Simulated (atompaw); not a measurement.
# A PAW (atompaw) potential for protactinium, from input to tests

Do these settings give a usable potential? It is generated, then checked for scattering, ghosts and hardness.

The numbers are computed with atompaw 4.2.0.5 (LDA (PW92), scalar-relativistic, spin-unpolarised reference atom).

## (1) Starting point

The settings as typed:

| Item | Value |
| --- | --- |
| element | protactinium (Pa, Z = 91) |
| type | PAW |
| frozen core | [Xe] 4f14 5d10 |
| valence charge | 13 |
| reference configuration | 5f2 6s2 6p6 6d1 7s2 7p0 |
| partial waves | 6s (bound): rc 1.80 bohr; 7s (bound): rc 2.70 bohr; 6p (bound): rc 2.70 bohr; 7p (bound, empty): rc 2.70 bohr; 6d (bound): rc 2.70 bohr; 6d channel at 4.3 Ry: rc 2.70 bohr; 5f (bound): rc 1.45 bohr; 5f channel at 0.5 Ry: rc 1.45 bohr |
| local potential | troulliermartins scheme with l = 4 at 0 Ry, radius 2.40 bohr |
| core correction | smooth core density matched at 1.80 bohr |
| augmentation charge | besselshape compensation charge, radius 2.15 bohr; PAW radius 2.70 bohr; waves and projectors: custom rrkj vanderbiltortho |

The nodes and maxima of the atom's own shells, from an earlier all-electron run, set the scale for the radii.

All-electron outer shells of the reference configuration (LDA (PW92), scalar-relativistic, ld1.x):

```
shell  level (eV)  outermost node (bohr)  outermost maximum (bohr)
   5p     -196.87                   0.41                      0.71
   5d      -93.14                   0.43                      0.82
   6s      -45.91                   0.80                      1.39
   6p      -22.53                   0.91                      1.65
   7s       -4.32                   1.79                      3.54
   6d       -2.50                   1.10                      2.49
   5f       -2.50                   0.45                      1.11
   7p       -1.24                   2.27                      5.02
```

## (2) The generation run

Contents of Pa.input:

```
Pa 91
LDA-PW scalarrelativistic loggrid 2001 logderivrange -5 5 251
7 7 6 5 0 0
7 1 0
6 2 1
5 3 2
0 0 0
c
c
c
c
c
v
v
c
c
c
c
v
v
c
c
c
v
c
v
3
2.70 2.15 2.40 1.80
n
n
y
4.3
n
y
0.5
n
custom rrkj vanderbiltortho besselshape
4 0 troulliermartins
1.80
2.70
2.70
2.70
2.70
2.70
1.45
1.45
PWSCFOUT
UPFDX 0.0125d0 UPFXMIN -7.d0 UPFZMESH 91.d0
END
```

Command:

```console
atompaw < Pa.input > Pa.log
```

What the program wrote to the file Pa (summary file):

```text
 Completed calculations for Pa (AE)

 Exchange-correlation type: LDA, Perdew-Wang correlation

 Radial integration grid is logarithmic 
 r0 =   7.6178356E-05 h =   6.9322304E-03   n =      2001 rmax =   8.0000000E+01

 Scalar relativistic calculation

 AEatom converged in  38 iterations
   nz     =  91.00
   delta  =       9.446973602952E-16

 All Electron Orbital energies:         
  n  l      occupancy      energy
  1  0      2.0000000E+00 -8.3031723E+03
  2  0      2.0000000E+00 -1.5460604E+03
  3  0      2.0000000E+00 -3.8880391E+02
  4  0      2.0000000E+00 -9.8257084E+01
  5  0      2.0000000E+00 -2.1662901E+01
  6  0      2.0000000E+00 -3.3741932E+00
  7  0      2.0000000E+00 -3.1746326E-01
  2  1      6.0000000E+00 -1.2889211E+03
  3  1      6.0000000E+00 -3.1726750E+02
  4  1      6.0000000E+00 -7.4887110E+01
  5  1      6.0000000E+00 -1.4470005E+01
  6  1      6.0000000E+00 -1.6557449E+00
  7  1      0.0000000E+00 -9.0934341E-02
  3  2      1.0000000E+01 -2.5426365E+02
  4  2      1.0000000E+01 -5.1064268E+01
  5  2      1.0000000E+01 -6.8457444E+00
  6  2      1.0000000E+00 -1.8387310E-01
  4  3      1.4000000E+01 -2.5663632E+01
  5  3      2.0000000E+00 -1.8362681E-01

 Total energy
   Total                    :   -54384.52057658834383

 ---
 Completed calculations for Pa (SC)

 Exchange-correlation type: LDA, Perdew-Wang correlation

 Radial integration grid is logarithmic 
 r0 =   7.6178356E-05 h =   6.9322304E-03   n =      2001 rmax =   8.0000000E+01

 Scalar relativistic calculation

 SCatom converged in   4 iterations
   nz     =  91.00
   delta  =       2.134578714890E-15

 Valence Electron Orbital energies:         
  n  l      occupancy      energy
   6  0      2.0000000E+00 -3.3741932E+00
   7  0      2.0000000E+00 -3.1746326E-01
   6  1      6.0000000E+00 -1.6557449E+00
   7  1      0.0000000E+00 -9.0934341E-02
   6  2      1.0000000E+00 -1.8387310E-01
   5  3      2.0000000E+00 -1.8362681E-01

 Total energy
   Total                    :   -54384.52057660384889
   Valence                  :     -968.53614610698878

 PAW parameters: 
       lmax =            3
         rc =    2.7157580154843934     
        irc =         1513
   rc_shape =    2.1604149222923414     
    rc_vloc =    2.4138420384480308     
    rc_core =    1.8040882559109306     
   Vloc: Norm-conserving Troullier-Martins with l= 4;e=   0.0000E+00
   Projector type: RRKJ pseudization + Vanderbilt ortho.
   Bessel compensation charge shape zeroed at   2.1604E+00

 Number of basis functions     8
 No.   n  nodes  l      Energy         Cp coeff         Occ
  1    6    5    0   -0.3374193E+01 -0.6308569E+01  0.2000000E+01
  2    7    6    0   -0.3174633E+00 -0.1268864E+02  0.2000000E+01
  3    6    4    1   -0.1655745E+01 -0.5031931E+01  0.6000000E+01
  4    7    5    1   -0.9093434E-01 -0.2103059E+02  0.0000000E+00
  5    6    3    2   -0.1838731E+00  0.5508475E+01  0.1000000E+01
  6  999    4    2    0.4300000E+01  0.9605492E+00  0.0000000E+00
  7    5    1    3   -0.1836268E+00  0.1497517E+03  0.2000000E+01
  8  999    2    3    0.5000000E+00  0.3583526E+02  0.0000000E+00

 Eigenvalues of overlap operator (in the basis of projectors):
    1        4.48196133E-02
    2        1.56135950E-01
    3        5.37650016E-01
    4        1.62956070E+00
    5        7.43124093E+00
    6        7.30903604E+01
    7        3.94248829E+02
    8        6.84037254E+02

 Orbital leakage outside PAW augmentation regions
   orb  is_core?  %out_of_sphere
   1 0    T           0.00
   2 0    T           0.00
   3 0    T           0.00
   4 0    T           0.00
   5 0    T           0.00
   6 0    F           1.76
   7 0    F          86.78
   2 1    T           0.00
   3 1    T          -0.00
   4 1    T          -0.00
   5 1    T           0.00
   6 1    F           9.56
   7 1    F          96.50
   3 2    T           0.00
   4 2    T           0.00
   5 2    T           0.01
   6 2    F          60.77
   4 3    T           0.00
   5 3    F           9.69

 Summary of PAW energies
   Total valence energy     :   -968.54084860468379
   Smooth energy            :     50.81272040670795
   One center               :  -1019.35356901139176
   Smooth kinetic           :     36.48636671727072
   Vloc energy              :     -5.16590916601522
   Smooth exch-corr         :    -19.21206142173671
   One-center xc            :   -879.06396570404161
```

Run time: 31 s. Hardware: 1 thread of Intel Xeon Platinum 8259CL at 2.50GHz, shared host.

Partial waves on a coarse radial grid (AE all-electron, PS pseudo):

```
r (bohr)    7s AE    7s PS
   0.104  -0.0880   0.1482
   0.208   0.0890   0.2899
   0.312   0.0798   0.4191
   0.415  -0.0833   0.5296
   0.519  -0.1750   0.6191
   0.623  -0.1503   0.6835
   0.727  -0.0534   0.7210
   0.831   0.0636   0.7314
   0.935   0.1660   0.7156
   1.038   0.2365   0.6766
   1.142   0.2727   0.6168
   1.246   0.2763   0.5405
   1.350   0.2533   0.4521
   1.454   0.2100   0.3559
   1.558   0.1530   0.2565
   1.662   0.0874   0.1576
   1.765   0.0184   0.0632
   1.869  -0.0520  -0.0262
   1.973  -0.1208  -0.1079
   2.077  -0.1861  -0.1813
   2.181  -0.2468  -0.2463
   2.285  -0.3022  -0.3033
   2.388  -0.3514  -0.3525
   2.492  -0.3954  -0.3960
   2.596  -0.4337  -0.4338
   2.700  -0.4665  -0.4665
```

## (3) Logarithmic derivatives

Taken from the files of the generation run. The phase is arctan(r·u′/u) with u = r·R, unwrapped, with energies in Ry. A pole is an energy at which the radial function vanishes at the test radius. The pseudo phase is shifted by a multiple of π to meet the all-electron one at the reference energy. Levels narrower than the energy grid can be missing from the poles. The last column is the largest difference on the grid between −1 and +1 Ry.

| channel | radius (bohr) | reference (Ry) | poles AE | poles PS | window around the reference with phases within 0.05 rad (Ry) | largest difference near zero (rad) |
| --- | --- | --- | --- | --- | --- | --- |
| s | 2.72 | -0.32 | -3.20, 4.15 | -3.19, 4.43 | the whole range | 0.014 |
| p | 2.72 | -0.09 | -1.11 | -1.11, 4.14 | below 2.0 | 0.002 |
| d | 2.72 | -0.18 | 1.55 | 1.53 | the whole range | 0.002 |
| f | 2.72 | -0.18 | 0.06 | 0.06 | the whole range | 0.000 |

Phases (rad) along the scan:

```
E (Ry)    s AE    s PS    f AE    f PS
 -5.00   1.356   1.361   1.411   1.411
 -4.52   1.324   1.326   1.404   1.404
 -4.04   1.248   1.250   1.395   1.395
 -3.56   0.288   0.293   1.384   1.384
 -3.08  -1.630  -1.629   1.371   1.371
 -2.60  -1.732  -1.732   1.354   1.354
 -2.12  -1.786  -1.785   1.331   1.331
 -1.64  -1.837  -1.836   1.299   1.299
 -1.16  -1.901  -1.900   1.241   1.241
 -0.68  -1.998  -1.998   1.082   1.082
 -0.20  -2.180  -2.180  -0.976  -0.975
  0.28  -2.609  -2.607  -1.698  -1.698
  0.76  -3.513  -3.500  -1.841  -1.841
  1.24  -4.147  -4.135  -1.984  -1.984
  1.72  -4.401  -4.390  -2.248  -2.247
  2.20  -4.523  -4.513  -2.964  -2.959
  2.68  -4.596  -4.585  -3.959  -3.953
  3.16  -4.644  -4.633  -4.356  -4.351
  3.64  -4.681  -4.669  -4.516  -4.513
  4.12  -4.711  -4.697  -4.603  -4.600
  4.60  -4.737  -4.720  -4.660  -4.656
```

## (4) Plane-wave convergence, by spherical Bessel functions

This step uses the generator's waves and projectors in a separate script. Basis: spherical Bessel functions vanishing at 20 bohr, q² up to the cutoff; potential fixed at the reference.

All-electron valence levels (Ry): 6s -3.3742, 7s -0.3175, 6p -1.6557, 7p -0.0909, 6d -0.1839, 5f -0.1836. The lowest levels of each channel (Ry) by cutoff; the last column sums, over occupied levels, occupation times the distance from the level at 400 Ry. A positive value at high cutoff is not a bound level.

```
cutoff (Ry)     s #1     s #2     s #3     p #1     p #2     d #1     f #1  Σ f·Δε (mRy)
          8  -3.3716  -0.3187   0.0009  -1.6483  -0.0825  -0.1726   0.0946         620.3
         15  -3.3756  -2.1765  -0.3172  -1.6556  -0.0905  -0.1838   0.0944         560.5
         21  -4.7588  -3.3739  -0.3174  -1.6557  -0.0909  -0.1839   0.0942         556.7
         35  -5.2811  -3.3741  -0.3175  -1.6558  -0.0909  -0.1839   0.0027         372.9
         50  -5.2911  -3.3742  -0.3175  -1.6558  -0.0909  -0.1839  -0.1625          42.2
         60  -5.2915  -3.3742  -0.3175  -1.6558  -0.0909  -0.1839  -0.1804           6.4
         70  -5.2918  -3.3742  -0.3175  -1.6558  -0.0909  -0.1839  -0.1825           2.1
         90  -5.2921  -3.3742  -0.3175  -1.6558  -0.0909  -0.1839  -0.1830           1.2
        100  -5.2923  -3.3742  -0.3175  -1.6558  -0.0909  -0.1839  -0.1834           0.4
        120  -5.2923  -3.3742  -0.3175  -1.6558  -0.0909  -0.1839  -0.1835           0.2
        400  -5.2928  -3.3742  -0.3175  -1.6558  -0.0909  -0.1839  -0.1836           0.0
```

The sum stays within 10 mRy from 60 Ry and within 1 mRy from 100 Ry. The sum leaves out empty levels, which can need more. Ghost test: ghost state, bound below the all-electron valence or empty levels of the same l: s at -72.0 eV.

## (5) Results

| quantity | value |
| --- | --- |
| cutoffs for 10 and 1 mRy, occupied levels | 60 Ry and 100 Ry |
| bound ghosts | s at -72.01 eV |
| largest phase difference near zero energy, channels read | 0.014 rad |
| lowest eigenvalue of the overlap (Bessel basis) | 0.072 (p) |
| share of valence orbitals outside the PAW sphere | 6s 2 %, 7s 87 %, 6p 10 %, 7p 96 %, 6d 61 %, 5f 10 % |
| UPF file | written |

What this shows: A bound ghost (s) makes it unfit for use: electrons can fall into a state that the atom doesn't have. It counts as of middling hardness, with 60 Ry needed at the looser tolerance. The slowest occupied level is 5f: taken alone it needs 80 Ry to come within 1 mRy, against 21 Ry for 6s. Near zero energy the phases of the channels with partial waves agree within 0.014 rad. These are tests on the free atom; a crystal test is still owed.
